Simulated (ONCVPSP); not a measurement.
# Bk: generating and testing an ONCV potential

Do these settings give a usable potential? It is generated, then checked for transferability, scattering, ghosts and hardness.

The numbers are computed with ONCVPSP 4.0.1 (PBE, fully relativistic, spin-unpolarised reference atom).

## 1. Settings

Typed settings, in words:

| Property | Result |
| --- | --- |
| element | berkelium (Bk, Z = 97) |
| type | optimised norm-conserving Vanderbilt (ONCV) |
| frozen core | [Xe] 4f14 5d10 |
| valence charge | 19 |
| reference configuration | 5f9 6s2 6p6 7s2 |
| partial waves | 6s+7s: rc 2.35 bohr, ncon 5, nbas 9, qcut 6 1/bohr, 3 projectors, debl 2.9 Ha; 6p: rc 1.55 bohr, ncon 5, nbas 8, qcut 5.6 1/bohr, 2 projectors, debl 2.6 Ha; d scattering state at 0.32 Ha: rc 1.85 bohr, ncon 4, nbas 7, qcut 5.7 1/bohr, 2 projectors, debl 1.3 Ha; 5f: rc 1.10 bohr, ncon 4, nbas 8, qcut 10.8 1/bohr, 2 projectors, debl 1 Ha |
| local potential | polynomial inside 1.10 bohr (lpopt 2, dvloc0 0 Ha) |
| core correction | Teter function, fcfact 3.75, rcfact 1.4 |

The nodes and maxima of the atom's own shells, from an earlier all-electron run, set the scale for the radii.

All-electron outer shells of the reference configuration (PBE, scalar-relativistic, ld1.x):

| shell | level (eV) | outermost node (bohr) | outermost maximum (bohr) |
| --- | --- | --- | --- |
| 6s | -54.46 | 0.70 | 1.21 |
| 6p | -23.74 | 0.80 | 1.47 |
| 7s | -3.94 | 1.59 | 3.32 |
| 5f | -3.58 | 0.39 | 0.89 |
| 6d | -0.90 | 0.96 | 2.43 |
| 7p | -0.89 | 2.08 | 5.14 |

## 2. The generation run

Input file Bk.dat:

```
# ATOM AND REFERENCE CONFIGURATION
# atsym  z   nc   nv     iexc    psfile
  Bk 97.00   13    4        4      upf
#
#   n    l    f
    1    0    2.00
    2    0    2.00
    2    1    6.00
    3    0    2.00
    3    1    6.00
    3    2   10.00
    4    0    2.00
    4    1    6.00
    4    2   10.00
    4    3   14.00
    5    0    2.00
    5    1    6.00
    5    2   10.00
    5    3    9.00
    6    0    2.00
    6    1    6.00
    7    0    2.00
#
# PSEUDOPOTENTIAL AND OPTIMIZATION
# lmax
    3
#
#   l,   rc,      ep,       ncon, nbas, qcut
    0    2.35    0.00    5    9    6.00
    1    1.55    0.00    5    8    5.60
    2    1.85    0.32    4    7    5.70
    3    1.10    0.00    4    8   10.80
#
# LOCAL POTENTIAL
# lloc, lpopt,  rc(5),   dvloc0
    4    2    1.10    0.00
#
# VANDERBILT-KLEINMAN-BYLANDER PROJECTORs
# l, nproj, debl
    0    3    2.90
    1    2    2.60
    2    2    1.30
    3    2    1.00
#
# MODEL CORE CHARGE
# icmod, fcfact, rcfact
    3    3.75    1.40
#
# LOG DERIVATIVE ANALYSIS
# epsh1, epsh2, depsh
   -4.00    5.00    0.02
#
# OUTPUT GRID
# rlmax, drl
    6.00    0.01
#
# TEST CONFIGURATIONS
# ncnf
    4
# nvcnf
#   n    l    f
    4
    5    3    9.00
    6    0    2.00
    6    1    6.00
    7    0    1.00
#
    4
    5    3    9.00
    6    0    2.00
    6    1    6.00
    7    0    0.00
#
    4
    5    3    8.00
    6    0    2.00
    6    1    6.00
    7    0    0.00
#
    4
    5    3    9.00
    6    0    1.00
    6    1    6.00
    7    0    2.00
#
```

On the command line:

```bash
oncvpspr.x < Bk.dat > Bk.out
```

What the program wrote to Bk.out (without the consistency checks and plot data):

```text
ONCVPSP  (Optimized Norm-Conservinng Vanderbilt PSeudopotential)
relativistic version 4.0.1

#   n    l    f        energy (Ha)
    1    0    2.00    -4.8512737D+03
    2    0    2.00    -9.2459822D+02
    2    1    6.00    -7.0876485D+02    -8.9260564D+02
    3    0    2.00    -2.3725439D+02
    3    1    6.00    -1.7983919D+02    -2.2279468D+02
    3    2   10.00    -1.4917471D+02    -1.5760173D+02
    4    0    2.00    -6.2257646D+01
    4    1    6.00    -4.4161117D+01    -5.5657473D+01
    4    2   10.00    -3.1792278D+01    -3.3862434D+01
    4    3   14.00    -1.7664903D+01    -1.8228109D+01
    5    0    2.00    -1.4101122D+01
    5    1    6.00    -8.5527969D+00    -1.1442757D+01
    5    2   10.00    -4.2668436D+00    -4.6962918D+00
    5    3    9.00    -1.0410874D-01    -1.5747871D-01
    6    0    2.00    -1.9903211D+00
    6    1    6.00    -7.7071078D-01    -1.2155486D+00
    7    0    2.00    -1.4536974D-01

Reference configufation results
  iterations    33
  all-electron total energy (Ha)   -3.22291201D+04

Begin loop to  construct optimized pseudo wave functions
and semi-local pseudopoentials for all angular momenta

   Wellstate for l =  0  n =  9 kap= -1
     eigenvalue =   2.7546
     asymptotic potential =   3.2546
     half-point radius =  4.1041

Calculating optimized projector #   1

 for l=   0

    Fraction of norm inside rc  0.978821
    Optimizing pswf for qcut=   6.00 a_B^-1,  ecut=  17.97 Ha
    Residual kinetic energy error=  2.38D-06 Ha

    Energy error per electron        Cutoff
         Ha          eV             Ha
         0.01000     0.27211        9.64
         0.00100     0.02721       12.67
         0.00010     0.00272       14.94
         0.00001     0.00027       16.78

Calculating optimized projector #   2

 for l=   0

    Fraction of norm inside rc  0.090611
    Optimizing pswf for qcut=   6.00 a_B^-1,  ecut=  17.97 Ha
    Residual kinetic energy error=  1.56D-06 Ha

    Energy error per electron        Cutoff
         Ha          eV             Ha
         0.01000     0.27211        7.12
         0.00100     0.02721       11.27
         0.00010     0.00272       14.11
         0.00001     0.00027       16.32

Calculating optimized projector #   3

 for l=   0

    Fraction of norm inside rc  0.143678
    Optimizing pswf for qcut=   6.00 a_B^-1,  ecut=  17.97 Ha
    Residual kinetic energy error=  8.03D-05 Ha

    Energy error per electron        Cutoff
         Ha          eV             Ha
         0.01000     0.27211       11.78
         0.00100     0.02721       15.26
         0.00010     0.00272       17.73
         0.00001     0.00027       39.41

   Wellstate for l =  1  n =  8 kap= -2
     eigenvalue =   1.8293
     asymptotic potential =   2.3293
     half-point radius =  3.9005

Calculating optimized projector #   1

 for l=   1

    Fraction of norm inside rc  0.387214
    Optimizing pswf for qcut=   5.61 a_B^-1,  ecut=  15.73 Ha
    Residual kinetic energy error=  1.65D-03 Ha

    Energy error per electron        Cutoff
         Ha          eV             Ha
         0.01000     0.27211       10.92
         0.00100     0.02721       37.36
         0.00010     0.00272       77.43
         0.00001     0.00027       88.02

Calculating optimized projector #   2

 for l=   1

    Fraction of norm inside rc  0.077052
    Optimizing pswf for qcut=   5.61 a_B^-1,  ecut=  15.73 Ha
    Residual kinetic energy error=  1.30D-02 Ha

    Energy error per electron        Cutoff
         Ha          eV             Ha
         0.01000     0.27211       22.44
         0.00100     0.02721       88.91
         0.00010     0.00272      106.59
         0.00001     0.00027      117.52

   Wellstate for l =  1  n =  8 kap=  1
     eigenvalue =   1.3845

Calculating optimized projector #   1

 for l=   1

    Fraction of norm inside rc  0.591939
    Optimizing pswf for qcut=   5.61 a_B^-1,  ecut=  15.73 Ha
    Residual kinetic energy error=  1.05D-02 Ha

    Energy error per electron        Cutoff
         Ha          eV             Ha
         0.01000     0.27211       16.04
         0.00100     0.02721       58.24
         0.00010     0.00272       75.77
         0.00001     0.00027       86.02

Calculating optimized projector #   2

 for l=   1

    Fraction of norm inside rc  0.071887
    Optimizing pswf for qcut=   5.61 a_B^-1,  ecut=  15.73 Ha
    Residual kinetic energy error=  6.30D-03 Ha

    Energy error per electron        Cutoff
         Ha          eV             Ha
         0.01000     0.27211       14.31
         0.00100     0.02721       32.72
         0.00010     0.00272       94.85
         0.00001     0.00027      111.50

WARNING wellstate: moderately localized bound state found for n= 6 l=  2
WARNING scattering state with energy  0.05000000
WARNING will be used for the first projector

   Wellstate for l =  2  n =  6 kap= -3
     eigenvalue =   0.0500
     asymptotic potential =   0.5500
     half-point radius =  4.5844

   Wellstate for l =  2  n =  7 kap= -3
     eigenvalue =   1.3500
     asymptotic potential =   1.8500
     half-point radius =  3.5681

Calculating optimized projector #   1

 for l=   2

    Fraction of norm inside rc  0.199610
    Optimizing pswf for qcut=   5.70 a_B^-1,  ecut=  16.25 Ha
    Residual kinetic energy error=  2.81D-05 Ha

    Energy error per electron        Cutoff
         Ha          eV             Ha
[... 300 lines left out ...]

       0        0.157509        3.550532     80.79  WARNING - GHOST(+)

       1        0.757221        7.796353    125.19  WARNING - GHOST(+)

Test configuration 0

   n   l kap    f        eae           eps        diff
   1   0  -1  2.0000-4851.27365004
   2   0  -1  2.0000 -924.59822391
   2   1  -2  4.0000 -708.76485321
   2   1   1  2.0000 -892.60563668
   3   0  -1  2.0000 -237.25439092
   3   1  -2  4.0000 -179.83918694
   3   1   1  2.0000 -222.79468065
   3   2  -3  6.0000 -149.17471238
   3   2   2  4.0000 -157.60172812
   4   0  -1  2.0000  -62.25764629
   4   1  -2  4.0000  -44.16111660
   4   1   1  2.0000  -55.65747299
   4   2  -3  6.0000  -31.79227802
   4   2   2  4.0000  -33.86243388
   4   3  -4  8.0000  -17.66490264
   4   3   3  6.0000  -18.22810936
   5   0  -1  2.0000  -14.10112168
   5   1  -2  4.0000   -8.55279692
   5   1   1  2.0000  -11.44275655
   5   2  -3  6.0000   -4.26684365
   5   2   2  4.0000   -4.69629177
   5   3  -4  5.1429   -0.10410874   -0.10411619   -7.45E-06
   5   3   3  3.8571   -0.15747871   -0.15731412    1.65E-04
   6   0  -1  2.0000   -1.99032114   -1.99031985    1.30E-06
   6   1  -2  4.0000   -0.77071078   -0.77072238   -1.16E-05
   6   1   1  2.0000   -1.21554857   -1.21554879   -2.20E-07
   7   0  -1  2.0000   -0.14536974   -0.14536893    8.12E-07

    Total energies and differences
      AE_ref= -3.22291201E+04  AE_tst= -3.22291201E+04  dif=  0.00E+00
      PS_ref= -1.11206359E+02  PS_tst= -1.11206359E+02  dif= -1.42E-13
      PSP excitation error=  1.42E-13

Test configuration 1

   n   l kap    f        eae           eps        diff
   1   0  -1  2.0000-4851.51263951
   2   0  -1  2.0000 -924.83594533
   2   1  -2  4.0000 -709.00252949
   2   1   1  2.0000 -892.84357383
   3   0  -1  2.0000 -237.49113295
   3   1  -2  4.0000 -180.07590574
   3   1   1  2.0000 -223.03148068
   3   2  -3  6.0000 -149.41145685
   3   2   2  4.0000 -157.83850888
   4   0  -1  2.0000  -62.49449091
   4   1  -2  4.0000  -44.39798345
   4   1   1  2.0000  -55.89431889
   4   2  -3  6.0000  -32.02913068
   4   2   2  4.0000  -34.09928552
   4   3  -4  8.0000  -17.90166008
   4   3   3  6.0000  -18.46486239
   5   0  -1  2.0000  -14.33806769
   5   1  -2  4.0000   -8.79003758
   5   1   1  2.0000  -11.67976101
   5   2  -3  6.0000   -4.50448691
   5   2   2  4.0000   -4.93381853
   5   3  -4  5.1429   -0.34236286   -0.34242529   -6.24E-05
   5   3   3  3.8571   -0.39596536   -0.39586893    9.64E-05
   6   0  -1  2.0000   -2.23066938   -2.23043948    2.30E-04
   6   1  -2  4.0000   -1.01045421   -1.01041496    3.92E-05
   6   1   1  2.0000   -1.45612350   -1.45607033    5.32E-05
   7   0  -1  1.0000   -0.34024643   -0.34022628    2.02E-05

    Total energies and differences
      AE_ref= -3.22291201E+04  AE_tst= -3.22288795E+04  dif=  2.41E-01
      PS_ref= -1.11206359E+02  PS_tst= -1.10965780E+02  dif=  2.41E-01
      PSP excitation error=  3.89E-05

Test configuration 2

   n   l kap    f        eae           eps        diff
   1   0  -1  2.0000-4851.78986260
   2   0  -1  2.0000 -925.11119735
   2   1  -2  4.0000 -709.27770491
   2   1   1  2.0000 -893.11914216
   3   0  -1  2.0000 -237.76493467
   3   1  -2  4.0000 -180.34967017
   3   1   1  2.0000 -223.30536750
   3   2  -3  6.0000 -149.68525830
   3   2   2  4.0000 -158.11236387
   4   0  -1  2.0000  -62.76841690
   4   1  -2  4.0000  -44.67193079
   4   1   1  2.0000  -56.16824654
   4   2  -3  6.0000  -32.30305434
   4   2   2  4.0000  -34.37321081
   4   3  -4  8.0000  -18.17544730
   4   3   3  6.0000  -18.73864448
   5   0  -1  2.0000  -14.61204904
   5   1  -2  4.0000   -9.06438404
   5   1   1  2.0000  -11.95381465
   5   2  -3  6.0000   -4.77931504
   5   2   2  4.0000   -5.20850628
   5   3  -4  5.1429   -0.61708969   -0.61729717   -2.07E-04
   5   3   3  3.8571   -0.67104569   -0.67112316   -7.75E-05
   6   0  -1  2.0000   -2.50829875   -2.50779672    5.02E-04
   6   1  -2  4.0000   -1.28498296   -1.28479216    1.91E-04
   6   1   1  2.0000   -1.73328266   -1.73309807    1.85E-04
   7   0  -1  0.0000   -0.55806669   -0.55806669    0.00E+00

    Total energies and differences
      AE_ref= -3.22291201E+04  AE_tst= -3.22284315E+04  dif=  6.89E-01
      PS_ref= -1.11206359E+02  PS_tst= -1.10517799E+02  dif=  6.89E-01
      PSP excitation error=  8.15E-05

Test configuration 3

psatom_r: WARNING lschvkbb convergence error n,l,kap,iter=   4   3  -4

ea(ii),et,emin,emax -1.041162E-01 -1.145278E-01 -1.145278E-01 -1.145278E-01

psatom_r: WARNING lschvkbb convergence error n,l,kap,iter=   4   3  -4

ea(ii),et,emin,emax -1.041162E-01 -9.370457E-02 -9.370457E-02 -9.370457E-02

psatom_r: WARNING lschvkbb convergence error n,l,kap,iter=   1   0  -1

ea(ii),et,emin,emax -2.003013E+00 -1.802712E+00 -1.802712E+00 -1.802712E+00

psatom_r: WARNING lschvkbb convergence error n,l,kap,iter=   2   1  -2

ea(ii),et,emin,emax -7.818965E-01 -8.600862E-01 -8.600862E-01 -8.600862E-01

psatom_r: WARNING lschvkbb convergence error n,l,kap,iter=   2   0  -1

ea(ii),et,emin,emax -1.524238E-01 -1.371814E-01 -1.371814E-01 -1.371814E-01
run_config_r: WARNING for fully non-local PS atom,
 WARNING no output for configuration 4

Test configuration 4

   n   l kap    f        eae           eps        diff
   1   0  -1  2.0000-4851.73467761
   2   0  -1  2.0000 -925.04289474
   2   1  -2  4.0000 -709.20890583
   2   1   1  2.0000 -893.05288126
   3   0  -1  2.0000 -237.68803054
   3   1  -2  4.0000 -180.27256589
   3   1   1  2.0000 -223.22896468
   3   2  -3  6.0000 -149.60827044
   3   2   2  4.0000 -158.03568096
   4   0  -1  2.0000  -62.69240368
   4   1  -2  4.0000  -44.59600408
   4   1   1  2.0000  -56.09224158
   4   2  -3  6.0000  -32.22694393
   4   2   2  4.0000  -34.29712638
   4   3  -4  8.0000  -18.09852552
   4   3   3  6.0000  -18.66169737
   5   0  -1  2.0000  -14.53545477
   5   1  -2  4.0000   -8.98886748
   5   1   1  2.0000  -11.87747752
   5   2  -3  6.0000   -4.70302538
   5   2   2  4.0000   -5.13245786
   5   3  -4  5.1429   -0.51963572   -0.52389988   -4.26E-03
   5   3   3  3.8571   -0.57579213   -0.58025085   -4.46E-03
   6   0  -1  1.0000   -2.40600708   -2.40917988   -3.17E-03
   6   1  -2  4.0000   -1.15157320   -1.15107007    5.03E-04
   6   1   1  2.0000   -1.61888511   -1.61946656   -5.81E-04
   7   0  -1  2.0000   -0.39245480   -0.39240289    5.19E-05

    Total energies and differences
      AE_ref= -3.22291201E+04  AE_tst= -3.22269280E+04  dif=  2.19E+00
      PS_ref= -1.11206359E+02  PS_tst= -1.09012931E+02  dif=  2.19E+00
      PSP excitation error= -1.26E-03
```

Wall time 11 s (1 thread, shared host).

The projector energies used in the d channel were 0.050, 1.350 Ha (j = l + 1/2); the program set a typed value aside.

Densities times 4π (e/bohr³); a dash where the program caps the true core:

```
r (bohr)  pseudo valence  true core  model core
   0.118          0.8674          –       44.49
   0.353           3.708          –        37.3
   0.588           14.72          –       26.07
   0.822            16.3      38.69       15.03
   1.058           11.01      8.844       6.912
   1.292            7.24      1.815       2.461
   1.528           4.331     0.3579      0.6128
   1.763           2.402    0.07122     0.08837
   1.998           1.298    0.01437    0.003207
   2.232           0.716   0.002965   0.0005798
   2.468          0.4116  0.0006119   0.0007201
   2.702          0.2531  0.0001297   6.851e-05
   2.938          0.1659  2.747e-05   2.024e-05
```

## 3. The configuration tests of the same run

1 test gave no usable energy difference (5f8 6s2 6p6 7s0).

Energies count from the reference configuration 5f9 6s2 6p6 7s2; the error is all-electron less pseudo.

```csv
valence configuration,charge,ΔE all-electron (eV),error AE − PS (meV)
5f9 6s2 6p6 7s1,+1,6.548,+1.1
5f9 6s2 6p6 7s0,+2,18.739,+2.2
5f9 6s1 6p6 7s2,+1,59.652,-34
```

## 4. Does it scatter like the atom?

Taken from the files of the generation run. The phase is arctan(r·R′/R) of the radial function R, unwrapped, with energies in Ha. A pole is an energy at which the radial function vanishes at the test radius. The pseudo phase is shifted by a multiple of π to meet the all-electron one at the reference energy. Levels narrower than the energy grid can be missing from the poles. The last column is the largest difference on the grid between −0.5 and +0.5 Ha.

| channel | radius (bohr) | reference (Ha) | poles AE | poles PS | window around the reference with phases within 0.05 rad (Ha) | largest difference near zero (rad) |
| --- | --- | --- | --- | --- | --- | --- |
| s | 2.39 | -0.15 | -1.87, 2.86 | -1.87, 2.86 | the whole range | 0.000 |
| p3/2 | 1.57 | -0.77 | 3.09 | 3.04, 4.43 | below 3.9 | 0.000 |
| p1/2 | 1.57 | -1.22 | 1.38 | 1.38 | the whole range | 0.000 |
| d5/2 | 1.88 | 0.05 | 3.10 | 2.98 | -3.9 to 3.6 | 0.001 |
| d3/2 | 1.88 | 0.05 | 2.83 | 2.79 | below 3.9 | 0.001 |
| f7/2 | 1.12 | -0.10 | 3.65 | 3.65 | the whole range | 0.000 |
| f5/2 | 1.12 | -0.16 | 3.44 | 3.44 | the whole range | 0.000 |

Phases (rad) along the scan:

```
E (Ha)  d5/2 AE  d5/2 PS  f7/2 AE  f7/2 PS
 -3.98    1.383    1.327    0.974    0.974
 -3.50    1.327    1.305    0.885    0.885
 -3.02    1.290    1.276    0.761    0.761
 -2.54    1.247    1.237    0.580    0.580
 -2.06    1.188    1.181    0.314    0.314
 -1.58    1.100    1.095   -0.046   -0.046
 -1.10    0.948    0.945   -0.439   -0.439
 -0.62    0.637    0.636   -0.766   -0.767
 -0.14   -0.024   -0.025   -0.998   -0.998
  0.34   -0.765   -0.766   -1.157   -1.157
  0.82   -1.140   -1.140   -1.269   -1.269
  1.30   -1.318   -1.318   -1.351   -1.351
  1.78   -1.420   -1.421   -1.413   -1.413
  2.26   -1.488   -1.490   -1.464   -1.464
  2.74   -1.539   -1.544   -1.506   -1.506
  3.22   -1.581   -1.599   -1.542   -1.542
  3.70   -1.620   -1.693   -1.574   -1.574
  4.18   -1.659   -3.689   -1.604   -1.604
  4.66   -1.705   -4.642   -1.632   -1.632
```

## 5. Convergence and ghost test

From the same output: the cutoffs (Ha) at which the residual kinetic energy of the hardest occupied pseudo-wave falls to 1 and 0.1 mHa per electron are 114 Ha and 215 Ha.

The program's own ghost test: no bound ghost flagged; GHOST(+) flagged for s at 96.6 eV, d5/2 at 115.7 eV, p1/2 at 212.1 eV.

Cutoff (Ha) at which the first wave of each channel reaches a given error (Ha per electron):

```
  error     s     p     d      f
1.0e-02   9.6  10.9   4.0   52.1
3.2e-03  11.2  13.6   4.8   58.4
1.0e-03  12.7  37.4   5.6   90.2
3.2e-04  13.8  68.7   7.8  189.1
1.0e-04  14.9  77.4  11.0  212.3
3.2e-05  15.9  83.2  14.5  227.4
1.0e-05  16.8  88.0  44.0  268.9
```

## 6. Summary of results

| quantity | value |
| --- | --- |
| cutoffs for 1 and 0.1 mHa per electron, occupied waves | 114 Ha and 215 Ha |
| bound ghosts | none found |
| GHOST(+) flags | s at 97 eV, d5/2 at 116 eV, p1/2 at 212 eV |
| largest test error (AE − PS) | -34 meV, for 5f9 6s1 6p6 7s2 (1 test unsolved) |
| largest phase difference near zero energy, channels read | 0.001 rad |
| rms error of d²Exc/dn², without and with the model core | 6.23 and 3.00 mHa |
| projector energies reset by the program | d: 0.050, 1.350 Ha |

The worst unpolarised test, 5f9 6s1 6p6 7s2, is off by 34 meV on 59.7 eV; by total energies transferability rates as fair where solved. That test lies far up in energy; among those under 40 eV, nearer to bonding, the largest error is 2.2 meV. Of the tests 1 gave no usable energy difference, which is a warning in itself. By its cutoff, 114 Ha for the looser tolerance, it is very hard. At the looser tolerance the 5f wave is the slowest; 6p needs 58 Ha. No bound ghost shows below the valence levels. Near zero energy the phases of the channels with partial waves agree within 0.001 rad. The program also flags highly localised states, GHOST(+) (s, d5/2, p1/2). All of this concerns the isolated atom, not yet a solid.
